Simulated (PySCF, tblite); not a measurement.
**C₃H₇FO₃Si₂: geometry, infrared bands and NMR shifts**

What infrared bands and NMR shifts should C₃H₇FO₃Si₂ (`O=C([SiH3])O[C@]1(F)CO[SiH2]1`) show?

The runs use tblite 0.8.0 and PySCF 2.14.0, with density-fitted response routines of our own; the level of theory stands in each step. All values are computed, except where a source is named. Atoms count from 0, in the outputs and in this text.

### 1 The molecule as given

16 atoms, charge 0, multiplicity 1; geometry from: force field or distance geometry start.

Bonds of the start (Å): O0–C1 1.25, C1–Si2 1.86, C1–O3 1.38, O3–C4 1.41, C4–F5 1.37, C4–C6 1.53, C6–O7 1.39, O7–Si8 1.70, Si8–C4 1.83, Si2–H9 1.46, Si2–H10 1.47, Si2–H11 1.48, C6–H12 1.10, C6–H13 1.13, Si8–H14 1.48, Si8–H15 1.45.

### 2 Geometry optimisation with GFN2-xTB

Job settings and geometry (Å):

```
{"job": {"kind": "relax", "xc": "GFN2-xTB", "basis": "xTB"}, "charge": 0, "multiplicity": 1}
O      1.064900     1.951400    -0.056600
C      1.296300     0.740100    -0.261700
Si     2.867800     0.243500    -1.114800
O      0.460400    -0.284500     0.138800
C     -0.730700     0.037600     0.814800
F     -0.625400     0.732400     1.988400
C     -1.497000    -1.269500     0.990700
O     -1.760100    -1.273000    -0.378400
Si    -2.220900     0.352300    -0.207100
H      3.373300    -1.035000    -0.629800
H      3.913000     1.259100    -0.960700
H      2.525800     0.087600    -2.547400
H     -2.373500    -1.224400     1.658600
H     -0.810200    -2.125000     1.272800
H     -3.406000     0.598900     0.640300
H     -2.085100     1.217700    -1.359300
```

The run is started by

```sh
$ OMP_NUM_THREADS=1 python probes_run.py task.json out
```

The driver reads the jobs from task.json and runs them one after another.

**Question.** This job is followed by: GFN2-xTB harmonic vibrations, gas phase; GIAO PBE0/pcSseg-1 NMR shielding, non-relativistic, gas phase. Predict these results of the whole session: strongest single infrared mode (GFN2-xTB); zero-point energy (GFN2-xTB); ¹³C shifts against TMS (PBE0/pcSseg-1); ¹H shifts against TMS (PBE0/pcSseg-1, means over atoms taken as alike); ¹⁷O shifts against H2O (PBE0/pcSseg-1); ²⁹Si shifts against TMS (PBE0/pcSseg-1); ¹⁹F shifts against CFCl3 (PBE0/pcSseg-1).

The runs gave:

| quantity | value |
| --- | --- |
| strongest single infrared mode (GFN2-xTB) | 2372 cm⁻¹, 392 km/mol |
| zero-point energy (GFN2-xTB) | 59.0 kcal/mol |
| ¹³C shifts against TMS (PBE0/pcSseg-1) | 192.5, 120.5, 79.7 ppm |
| ¹H shifts against TMS (PBE0/pcSseg-1, means over atoms taken as alike) | 5.58, 5.42, 5.12, 4.85, 4.22 ppm |
| ¹⁷O shifts against H2O (PBE0/pcSseg-1) | 488.9, 304.6, 56.1 ppm |
| ²⁹Si shifts against TMS (PBE0/pcSseg-1) | 0.4, -81.3 ppm |
| ¹⁹F shifts against CFCl3 (PBE0/pcSseg-1) | -144.2 ppm |

What this shows: Relaxing lowered the energy by 1.756 eV in 88 steps; the close pair that moved most is C4–Si8, from 1.834 to 1.931 Å. The lowest mode is imaginary (35i cm⁻¹), so the xTB geometry is not a minimum. The strongest single mode, at 2372 cm⁻¹, moves mainly H15 and H14. Unscaled tight-binding wavenumbers are off by several per cent, some by more. Its intensities can rank the bands wrongly. At PBE0/pcSseg-1: Shielding is most anisotropic at O0 (span 812 ppm, paramagnetic term -557 ppm).

Wall-clock with 16 atoms in the input: PBE0/pcSseg-1 NMR shielding in PySCF, 41 s, on one thread of Arm Neoverse V1. The hosts were shared with other jobs.
